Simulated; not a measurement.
# CTeS (Carbon sulfide Telluride) at 6 levels

We compute a comparison of 6 runs (HF/STO-3G, PBE/STO-3G, SVWN5/STO-3G, wB97X/STO-3G, MP2/STO-3G, CCSDTQ/STO-3G) of CTeS (Carbon sulfide Telluride). 

Program for the calculation: unnamed code.

75 further runs of the same task are left out: 22 that didn't finish, 53 set aside as unsound or not needed.

### 1 The molecule

CTeS: 3 atoms, total charge 0, spin state singlet. As SMILES, `S=C=[Te]`. The C2–S1 distance was set to 2.328 Å, away from the relaxed value.

Bond lengths: C2–Te3 1.904 Å. A long bond or contact: S1–C2 2.328 Å.

### 2 The energy at HF/STO-3G (run 1)

Contents of molecule.yaml:

```yaml
crystal:
  periodic: [false, false, false]
  atoms:
    - symbol: S
      position_ang: [1.908244, 0.998989, 1.157699]
    - symbol: C
      position_ang: [0.092070, 0.046960, 0.055760]
    - symbol: Te
      position_ang: [-1.394930, -0.728610, -0.846150]
basis:
  gaussian:
    orbitals: STO-3G
accuracy: high
magnetization:
  spin_polarized: false
hamiltonian:
  xc: hf
```

On the command line:

```bash
dft run molecule.yaml --threads 1 --pin off --max-ram 2610MiB --events-out events.jsonl --progress --plain --runs-dir runs
```

Log:

```text
Warning: RAYON_NUM_THREADS=1 ignored (pool sized by the plan → 1); use --threads N
Functional definition: HF
  name "HF"
  exchange = exact_x
  correlation = 0
581 factors; integrals over basis functions are off by at most 2.2e-8 eV
mean field evaluation 1: about -189856.9892 eV, gradient 4.5e1 eV
mean field evaluation 2: about -189857.0213 eV, gradient 4.5e1 eV
mean field evaluation 4: about -189864.3323 eV, gradient 1.6e1 eV
mean field evaluation 8: about -189866.2726 eV, gradient 1.1e-1 eV
mean field evaluation 16: about -189866.2609 eV, gradient 3.7e-8 eV
mean field evaluation 32: about -189844.4668 eV, gradient 1.5e1 eV
mean field -189866.26085452 eV, -6977.4563904297 hartree, gradient 3.7e-8 eV, S^2 0.000000; 0 other end points of the search recorded, 0 dependent functions left out
reference -189866.26085452 eV, -6977.4563904297 hartree; 37, 37 occupied and 4, 4 virtual orbitals, 581 factors
Total energy: -189866.26085452 eV, -6977.4563904297 hartree
```

It took 0.66 s on 1 thread of Arm Neoverse V1, shared host; peak memory 0.089 GiB.

### 3 A single-point energy at PBE/STO-3G (run 2)

Contents of job.yaml:

```yaml
crystal:
  periodic: [false, false, false]
  atoms:
    - {symbol: S, position_ang: [1.908244, 0.998989, 1.157699]}
    - {symbol: C, position_ang: [0.092070, 0.046960, 0.055760]}
    - {symbol: Te, position_ang: [-1.394930, -0.728610, -0.846150]}
basis:
  gaussian:
    orbitals: STO-3G
hamiltonian:
  xc: {name: PBE}
accuracy: high
```

On the command line:

```bash
dft run job.yaml --threads 1 --pin off --max-ram 2610MiB --events-out events.jsonl --progress --plain --runs-dir runs
```

Log:

```text
Warning: RAYON_NUM_THREADS=1 ignored (pool sized by the plan → 1); use --threads N
Functional definition: PBE
  name "PBE"
  parameter kappa = 0.804
  parameter beta = 0.06672455060314922
  exchange = pbe_x(kappa = kappa, mu = beta*pi^2/3)
  correlation = pbe_c(beta = beta)
581 factors; integrals over basis functions are off by at most 2.2e-8 eV
mean field evaluation 1: about -189923.5785 eV, gradient 1.8e1 eV
mean field evaluation 2: about -189812.8164 eV, gradient 9.3e1 eV
mean field evaluation 4: about -189914.3777 eV, gradient 4.5e1 eV
mean field evaluation 8: about -189924.9950 eV, gradient 1.5e-1 eV
mean field -189924.99525815 eV, -6979.6148399517 hartree, gradient 1.2e-8 eV, S^2 0.000000; 0 other end points of the search recorded, 0 dependent functions left out
reference -189924.99525988 eV, -6979.6148400152 hartree; 37, 37 occupied and 4, 4 virtual orbitals, 581 factors
Total energy: -189924.99525988 eV, -6979.6148400152 hartree
```

Wall time 2 s (1 thread of Arm Neoverse V1, shared host); peak memory 0.1 GiB.

Runs 3 to 5 aren't shown in full; the table further down has their settings and results.

### 4 The energy at CCSDTQ/STO-3G (run 6)

Contents of in.yaml:

```yaml
crystal:
  periodic: [false, false, false]
  atoms:
    - symbol: S
      position_ang: [1.908244, 0.998989, 1.157699]
    - symbol: C
      position_ang: [0.092070, 0.046960, 0.055760]
    - symbol: Te
      position_ang: [-1.394930, -0.728610, -0.846150]
basis:
  gaussian:
    orbitals: STO-3G
correlation:
  method: ccsdtq
  frozen_orbitals: {C: 1, S: 5, Te: 18}
scf:
  omitted_lower_state_checks: [cluster_reference, increment]
accuracy: high
```

On the command line:

```bash
dft run in.yaml --threads 1 --pin off --max-ram 2610MiB --events-out events.jsonl --progress --plain --runs-dir runs
```

Log:

```text
Warning: RAYON_NUM_THREADS=1 ignored (pool sized by the plan → 1); use --threads N
[... 13 lines left out ...]
24 core orbitals not correlated: weight in the atoms' cores, before any rotation towards them, 1.000 or more for the frozen orbitals, at most 0.000 for the correlated occupied ones
[... 63 lines left out ...]
Total energy: -189871.73432198 eV, -6977.6575366487 hartree
Checks for a lower state left out: cluster_reference, increment
```

Run time: 80 s. Hardware: 1 thread of Arm Neoverse V1, shared host; peak memory 1.4 GiB.

### 5 The series

```csv
run,level,frozen core orbitals,energy (Eh),wall time
1,HF/STO-3G,–,-6977.456390,0.66 s
2,PBE/STO-3G,–,-6979.614840,2 s
3,SVWN5/STO-3G,–,-6972.715899,3.6 s
4,wB97X/STO-3G,–,-6980.573408,9.6 s
5,MP2/STO-3G,24,-6977.605114,1 s
6,CCSDTQ/STO-3G,24,-6977.657537,80 s
```

### 6 Results

| quantity | value |
| --- | --- |
| run 6: total energy | -6977.65754 Eh |
| run 6: correlation energy (24 core orbitals frozen) | -201.1 mEh |
| run 6: T1 diagnostic | 0.099 |

**Reading.** Below the HF energy at the same shape and in the same basis (STO-3G): MP2 -148.7 mEh; CCSDTQ -201.1 mEh. Totals of different functionals can't be ranked against each other. In runs 5, 6 the log says that unrestricted orbitals would lower the reference, so the values rest on an unstable closed-shell determinant (other closed-shell runs at this shape may share the fault). In runs 1, 2, 3, 4, 5, 6 the basis is minimal, so the values are rough. In runs 1, 2, 3, 4, 5, 6 relativity is left out where basis or elements ask for it. All runs together took 97 s, the longest 80 s.
